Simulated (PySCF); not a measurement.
**Be2: the SCF solver's settings**

Do solver options change the result for Be2, or only the number of cycles?

The runs use PySCF 2.14.0; each script names its method and basis.

## Step 1: The starting structure

Be2: 2 atoms, charge 0, spin multiplicity 1.

No contacts short enough for the rule that draws bonds.

## Step 2: The base run

The input, input.py:

```python
from pyscf import gto, scf, mcscf, mrpt

mol = gto.M(
    atom='Be 0 0 0; Be 0 0 2.208',
    basis='sto-3g',
    charge=0,
    spin=0,
    verbose=4,
)
mf = scf.RHF(mol)
mf.kernel()
mc = mcscf.CASSCF(mf, 4, 2)
mc.kernel()
mc.analyze()
mrpt.NEVPT(mc).kernel()
mf.dip_moment()
print('orbital energies (hartree):', mf.mo_energy[..., max(0, mol.nelec[1]-3):mol.nelec[0]+3].round(4))
```

Launch:

```console
OMP_NUM_THREADS=1 python input.py
```

Its log is not repeated here.

Base result: E(SCF) = -28.690168 Eh, 6 cycles, E(CAS) − E(SCF) = -0.05571 Eh, NEVPT2 = -0.03019 Eh, μ = 0.00 D (of the SCF density).

The bond length is a typed value, not an optimised one.

## Step 3: Smearing width 0.05 hartree

Variant 1 changes smearing width: none → 0.05 hartree; step after the SCF: nevpt2 → none.

The input, input.py:

```python
from pyscf import gto, scf

mol = gto.M(
    atom='Be 0 0 0; Be 0 0 2.208',
    basis='sto-3g',
    charge=0,
    spin=0,
    verbose=4,
)
mf = scf.RHF(mol)
mf = scf.addons.smearing_(mf, sigma=0.05, method='fermi')
mf.kernel()
mf.dip_moment()
print('orbital energies (hartree):', mf.mo_energy[..., max(0, mol.nelec[1]-3):mol.nelec[0]+3].round(4))
```

Launch:

```console
OMP_NUM_THREADS=1 python input.py
```

The log of the run:

```text
PySCF version 2.14.0

[INPUT] verbose = 4
[INPUT] num. atoms = 2
[INPUT] num. electrons = 8
[INPUT] charge = 0
[INPUT] spin (= nelec alpha-beta = 2S) = 0
[INPUT] symmetry False subgroup None
[INPUT] Mole.unit = angstrom
[INPUT] Symbol           X                Y                Z      unit          X                Y                Z       unit  Magmom
[INPUT]  1 Be     0.000000000000   0.000000000000   0.000000000000 AA    0.000000000000   0.000000000000   0.000000000000 Bohr   0.0
[INPUT]  2 Be     0.000000000000   0.000000000000   2.208000000000 AA    0.000000000000   0.000000000000   4.172515283040 Bohr   0.0

nuclear repulsion = 3.83461747043478
number of shells = 6
number of NR pGTOs = 30
number of NR cGTOs = 10
basis = sto-3g
ecp = {}

******** <class 'pyscf.scf.smearing.SmearingRHF'> ********
method = SmearingRHF
initial guess = minao
damping factor = 0
level_shift factor = 0
DIIS = <class 'pyscf.scf.diis.CDIIS'>
diis_start_cycle = 1
diis_space = 8
diis_damp = 0
SCF conv_tol = 1e-09
SCF conv_tol_grad = None
SCF max_cycles = 50
direct_scf = True
direct_scf_tol = 1e-13
Set gradient conv threshold to 3.16228e-05
Initial guess from minao.
init E= -28.8676388180145
    sigma = 0.05  Optimized mu = -0.0273579470653  entropy = 1.87399751662
    Total E(T) = -28.6063971682869  Free energy = -28.700097044118  E0 = -28.6532471062024
cycle= 1 E= -28.6063971682869  delta_E= 0.261  |g|= 0.033  |ddm|=  1.1
    sigma = 0.05  Optimized mu = -0.0337021864695  entropy = 1.54294386792
    Total E(T) = -28.6289371122538  Free energy = -28.7060843056496  E0 = -28.6675107089517
cycle= 2 E= -28.6289371122538  delta_E= -0.0225  |g|= 0.0114  |ddm|= 0.171
    sigma = 0.05  Optimized mu = -0.0314191013319  entropy = 1.44536071693
    Total E(T) = -28.6346814424027  Free energy = -28.7069494782491  E0 = -28.6708154603259
cycle= 3 E= -28.6346814424027  delta_E= -0.00574  |g|= 0.00184  |ddm|= 0.0949
    sigma = 0.05  Optimized mu = -0.0302004371153  entropy = 1.47720866267
    Total E(T) = -28.6331191896961  Free energy = -28.7069796228294  E0 = -28.6700494062627
cycle= 4 E= -28.6331191896961  delta_E= 0.00156  |g|= 0.000329  |ddm|= 0.0241
    sigma = 0.05  Optimized mu = -0.0298835355723  entropy = 1.49091252418
    Total E(T) = -28.6324353931837  Free energy = -28.7069810193925  E0 = -28.6697082062881
cycle= 5 E= -28.6324353931837  delta_E= 0.000684  |g|= 2.19e-05  |ddm|= 0.00716
    sigma = 0.05  Optimized mu = -0.0299291179766  entropy = 1.48955147357
    Total E(T) = -28.6325034600943  Free energy = -28.7069810337727  E0 = -28.6697422469335
cycle= 6 E= -28.6325034600943  delta_E= -6.81e-05  |g|= 4.61e-07  |ddm|= 0.000544
    sigma = 0.05  Optimized mu = -0.0299302667993  entropy = 1.4895237714
    Total E(T) = -28.6325048452089  Free energy = -28.7069810337788  E0 = -28.6697429394938
cycle= 7 E= -28.6325048452089  delta_E= -1.39e-06  |g|= 1.41e-08  |ddm|= 1.15e-05
    sigma = 0.05  Optimized mu = -0.0299302870108  entropy = 1.48952326694
    Total E(T) = -28.6325048704319  Free energy = -28.7069810337788  E0 = -28.6697429521053
cycle= 8 E= -28.6325048704319  delta_E= -2.52e-08  |g|= 7.69e-09  |ddm|= 1.59e-07
    sigma = 0.05  Optimized mu = -0.0299302934736  entropy = 1.48952311214
    Total E(T) = -28.6325048781718  Free energy = -28.7069810337788  E0 = -28.6697429559753
cycle= 9 E= -28.6325048781718  delta_E= -7.74e-09  |g|= 5.49e-09  |ddm|= 4.72e-08
    sigma = 0.05  Optimized mu = -0.0299302957768  entropy = 1.48952305547
    Total E(T) = -28.6325048810053  Free energy = -28.7069810337788  E0 = -28.669742957392
cycle= 10 E= -28.6325048810053  delta_E= -2.83e-09  |g|= 4.27e-09  |ddm|= 1.75e-08
    sigma = 0.05  Optimized mu = -0.029930295628  entropy = 1.4895230644
    Total E(T) = -28.6325048805586  Free energy = -28.7069810337788  E0 = -28.6697429571687
cycle= 11 E= -28.6325048805586  delta_E= 4.47e-10  |g|= 3.57e-09  |ddm|= 1.7e-08
    sigma = 0.05  Optimized mu = -0.029930303822  entropy = 1.48952291219
    Total E(T) = -28.6325048881695  Free energy = -28.7069810337788  E0 = -28.6697429609741
Extra cycle  E= -28.6325048881695  delta_E= -7.61e-09  |g|= 1.3e-09  |ddm|= 4.63e-08
converged SCF energy = -28.6325048881695
Dipole moment(X, Y, Z, Debye):  0.00000,  0.00000, -0.00000
orbital energies (hartree): [-4.4932 -0.3496 -0.1446  0.1292  0.1529  0.1529]
```

Wall time 0.63 s (1 thread of Arm Neoverse V1, shared host); peak memory 0.13 GiB.

Result: E(SCF) = -28.632505 Eh (+1.5691 eV from the base), 11 cycles, μ = 0.00 D.

The energy is that at the smeared occupations, without the entropy term.

## Step 4: DIIS space 12

Variant 2 changes DIIS space: default → 12.

input.py: that of step 2 with these lines changed.

```diff
@@ -10,2 +10,3 @@
 mf = scf.RHF(mol)
+mf.diis_space = 12
 mf.kernel()
```

Launch:

```console
OMP_NUM_THREADS=1 python input.py
```

The log of the run:

```text
[... 20 set-up lines left out, the same as in an earlier log ...]
******** <class 'pyscf.scf.hf.RHF'> ********
method = RHF
[... 5 set-up lines left out, the same as in an earlier log ...]
diis_space = 12
[... 8 set-up lines left out, the same as in an earlier log ...]
init E= -28.8676388180145
  HOMO = -0.123050595909825  LUMO = 0.128975463882242  gap/eV = 6.85798
cycle= 1 E= -28.6856566529167  delta_E= 0.182  |g|= 0.0544  |ddm|= 1.33
  HOMO = -0.1772079796815  LUMO = 0.133413330021189  gap/eV = 8.45244
cycle= 2 E= -28.689440420387  delta_E= -0.00378  |g|= 0.0213  |ddm|= 0.14
  HOMO = -0.169006179383451  LUMO = 0.13599165383693  gap/eV = 8.29941
cycle= 3 E= -28.69012169613  delta_E= -0.000681  |g|= 0.00559  |ddm|= 0.0869
  HOMO = -0.167220190340632  LUMO = 0.134798736127208  gap/eV = 8.21835
cycle= 4 E= -28.6901673330167  delta_E= -4.56e-05  |g|= 0.000563  |ddm|= 0.0333
  HOMO = -0.167227591833821  LUMO = 0.134566235720239  gap/eV = 8.21223
cycle= 5 E= -28.6901675943562  delta_E= -2.61e-07  |g|= 3.91e-06  |ddm|= 0.00324
  HOMO = -0.167231091045985  LUMO = 0.134564074703577  gap/eV = 8.21226
cycle= 6 E= -28.6901675943586  delta_E= -2.39e-12  |g|= 1.16e-07  |ddm|= 2.56e-06
  HOMO = -0.167230868391944  LUMO = 0.134564121735494  gap/eV = 8.21226
Extra cycle  E= -28.6901675943586  delta_E= -7.11e-15  |g|= 4.63e-08  |ddm|= 4.51e-07
converged SCF energy = -28.6901675943586

******** <class 'pyscf.mcscf.mc1step.CASSCF'> ********
CAS (1e+1e, 4o), ncore = 3, nvir = 3
max_cycle_macro = 50
max_cycle_micro = 4
conv_tol = 1e-07
conv_tol_grad = None
orbital rotation max_stepsize = 0.02
orbital rotation threshold for CI restart = 0.01
augmented hessian ah_max_cycle = 30
augmented hessian ah_conv_tol = 1e-12
augmented hessian ah_linear dependence = 1e-14
augmented hessian ah_level shift = 1e-08
augmented hessian ah_start_tol = 2.5
augmented hessian ah_start_cycle = 3
augmented hessian ah_grad_trust_region = 3
kf_trust_region = 3
kf_interval = 4
ci_response_space = 4
ci_grad_trust_region = 3
with_dep4 0
natorb = False
canonicalization = True
sorting_mo_energy = False
ao2mo_level = 2
internal_rotation = False
******** <class 'pyscf.fci.direct_spin1.FCISolver'> ********
max. cycles = 50
conv_tol = 1e-08
davidson only = False
linear dependence = 1e-12
level shift = 0.001
max iter space = 12
nroots = 1
pspace_size = 400
spin = None
CASCI E = -28.7367032465117  S^2 = 0.0000000
Set conv_tol_grad to 0.000316228
macro iter   1 (  9 JK    2 micro), CASSCF E = -28.7458204894365  dE = -9.11724292e-03  S^2 = 0.0000000
               |grad[o]|=0.0624  |grad[c]|=0.0107  |ddm|=0.194  |maxRot[o]|=0.114
macro iter   2 (  3 JK    1 micro), CASSCF E = -28.7458776399467  dE = -5.71505101e-05  S^2 = 0.0000000
               |grad[o]|=0.00485  |grad[c]|=0.0018  |ddm|=0.0128  |maxRot[o]|=0.00843
macro iter   3 (  3 JK    1 micro), CASSCF E = -28.7458810946430  dE = -3.45469627e-06  S^2 = 0.0000000
               |grad[o]|=0.00121  |grad[c]|=0.000444  |ddm|=0.00317  |maxRot[o]|=0.0019
macro iter   4 (  3 JK    1 micro), CASSCF E = -28.7458813073023  dE = -2.12659383e-07  S^2 = 0.0000000
               |grad[o]|=0.000299  |grad[c]|=0.00011  |ddm|=0.000791  |maxRot[o]|=0.000468
macro iter   5 (  2 JK    1 micro), CASSCF E = -28.7458813203299  dE = -1.30275595e-08  S^2 = 0.0000000
               |grad[o]|=6.8e-05  |grad[c]|=3.49e-05  |ddm|=0.00025  |maxRot[o]|=0.000106
1-step CASSCF converged in   5 macro ( 20 JK   6 micro) steps
CASSCF canonicalization
Density matrix diagonal elements [1.5770272  0.39638641 0.0132932  0.0132932 ]
CASSCF energy = -28.7458813203299
CASCI E = -28.7458813203299  E(CI) = -0.678427926479802  S^2 = 0.0000000
Natural occ [1.5770272  0.39638641 0.0132932  0.0132932 ]
Natural orbital (expansion on meta-Lowdin AOs) in CAS space
               #1        #2        #3        #4
0 Be 1s         -0.00463  -0.00187  -0.00000  -0.00000
0 Be 2s          0.67974   0.22119   0.00000  -0.00000
0 Be 2px         0.00000   0.00000  -0.42359   0.56619
0 Be 2py        -0.00000   0.00000   0.56619   0.42359
0 Be 2pz        -0.19476  -0.67162  -0.00000   0.00000
1 Be 1s          0.00463  -0.00187   0.00000   0.00000
1 Be 2s         -0.67974   0.22119  -0.00000  -0.00000
1 Be 2px        -0.00000   0.00000  -0.42359   0.56619
1 Be 2py        -0.00000   0.00000   0.56619   0.42359
1 Be 2pz        -0.19476   0.67162   0.00000  -0.00000
<mo_coeff-mcscf|mo_coeff-hf>  1      1        0.99999774
<mo_coeff-mcscf|mo_coeff-hf>  2      2        0.99999965
<mo_coeff-mcscf|mo_coeff-hf>  3      3        0.99214826
<mo_coeff-mcscf|mo_coeff-hf>  4      4        0.99609377
<mo_coeff-mcscf|mo_coeff-hf>  5      5        0.99214835
<mo_coeff-mcscf|mo_coeff-hf>  6      6        1.00000000
<mo_coeff-mcscf|mo_coeff-hf>  7      7        1.00000000
<mo_coeff-mcscf|mo_coeff-hf>  8      8       -0.68617733
<mo_coeff-mcscf|mo_coeff-hf>  8      9        0.72743431
<mo_coeff-mcscf|mo_coeff-hf>  9      8        0.72743431
<mo_coeff-mcscf|mo_coeff-hf>  9      9        0.68617733
<mo_coeff-mcscf|mo_coeff-hf>  10     10       0.99609573
** Largest CI components **
  [alpha occ-orbitals] [beta occ-orbitals]            CI coefficient
  [0]                  [0]                             0.887982883180
  [1]                  [1]                            -0.445188952743
 ** Mulliken pop on meta-lowdin orthogonal AOs  **
 ** Mulliken pop  **
pop of  0 Be 1s           1.99989
pop of  0 Be 2s           1.65029
pop of  0 Be 2px          0.00665
pop of  0 Be 2py          0.00665
pop of  0 Be 2pz          0.33653
pop of  1 Be 1s           1.99989
pop of  1 Be 2s           1.65029
pop of  1 Be 2px          0.00665
pop of  1 Be 2py          0.00665
pop of  1 Be 2pz          0.33653
 ** Mulliken atomic charges  **
charge of    0Be =      0.00000
charge of    1Be =     -0.00000
Mulliken spin population analysis on meta-Lowdin AOs:
 ** Mulliken pop on meta-lowdin orthogonal AOs  **
 ** Mulliken pop  **
pop of  0 Be 1s           0.00000
pop of  0 Be 2s           0.00000
pop of  0 Be 2px         -0.00000
pop of  0 Be 2py         -0.00000
pop of  0 Be 2pz         -0.00000
pop of  1 Be 1s           0.00000
pop of  1 Be 2s          -0.00000
pop of  1 Be 2px         -0.00000
pop of  1 Be 2py         -0.00000
pop of  1 Be 2pz          0.00000
 ** Mulliken atomic charges  **
charge of    0Be =      4.00000
charge of    1Be =      4.00000
spop of 0 Be 1s         0.00000
spop of 0 Be 2s         0.00000
spop of 0 Be 2px       -0.00000
spop of 0 Be 2py       -0.00000
spop of 0 Be 2pz       -0.00000
spop of 1 Be 1s         0.00000
spop of 1 Be 2s        -0.00000
spop of 1 Be 2px       -0.00000
spop of 1 Be 2py       -0.00000
spop of 1 Be 2pz        0.00000
Mulliken atomic spins:
spin of  0Be =      0.00000
spin of  1Be =      0.00000

******** <class 'pyscf.mrpt.nevpt2.NEVPT'> ********
NEVPT2 (1e+1e, 4o), ncore = 3, nvir = 3
root = 0
Natural occ [1.5770272  0.39638641 0.0132932  0.0132932 ]
Natural orbital (expansion on meta-Lowdin AOs) in CAS space
               #1        #2        #3        #4
0 Be 1s         -0.00463  -0.00187  -0.00000  -0.00000
0 Be 2s          0.67974   0.22119   0.00000  -0.00000
0 Be 2px         0.00000   0.00000  -0.42359   0.56619
0 Be 2py        -0.00000   0.00000   0.56619   0.42359
0 Be 2pz        -0.19476  -0.67162  -0.00000   0.00000
1 Be 1s          0.00463  -0.00187   0.00000   0.00000
1 Be 2s         -0.67974   0.22119  -0.00000  -0.00000
1 Be 2px        -0.00000   0.00000  -0.42359   0.56619
1 Be 2py        -0.00000   0.00000   0.56619   0.42359
1 Be 2pz        -0.19476   0.67162   0.00000  -0.00000
<CAS-nat-orb|mo-hf>  4      4        0.99609377
<CAS-nat-orb|mo-hf>  5      5        0.99214835
<CAS-nat-orb|mo-hf>  6      6        0.97913420
<CAS-nat-orb|mo-hf>  7      7        0.97913420
Sr    (-1)',   E = 0.00000000000169
Si    (+1)',   E = -0.00021923600954
Sijrs (0)  ,   E = -0.00392213159478
Sijr  (+1) ,   E = -0.00067124443779
Srsi  (-1) ,   E = -0.00068116098448
Srs   (-2) ,   E = -0.00067249908322
Sij   (+2) ,   E = -0.00429522460768
Sir   (0)' ,   E = -0.01973057082136
Nevpt2 Energy = -0.030192067537154
Dipole moment(X, Y, Z, Debye): -0.00000,  0.00000,  0.00000
orbital energies (hartree): [-4.4952 -0.3571 -0.1672  0.1346  0.1561  0.1561]
```

Wall time 0.84 s (1 thread of Arm Neoverse V1, shared host).

This run: E(SCF) = -28.690168 Eh (no change), 6 cycles, E(CAS) − E(SCF) = -0.05571 Eh, NEVPT2 = -0.03019 Eh, μ = 0.00 D (of the SCF density).

Natural occupations of the active orbitals: 1.58, 0.40, 0.01, 0.01. 2 lie more than 0.1 from a whole number, so several configurations matter.

(Continued in part 2 of 2.)
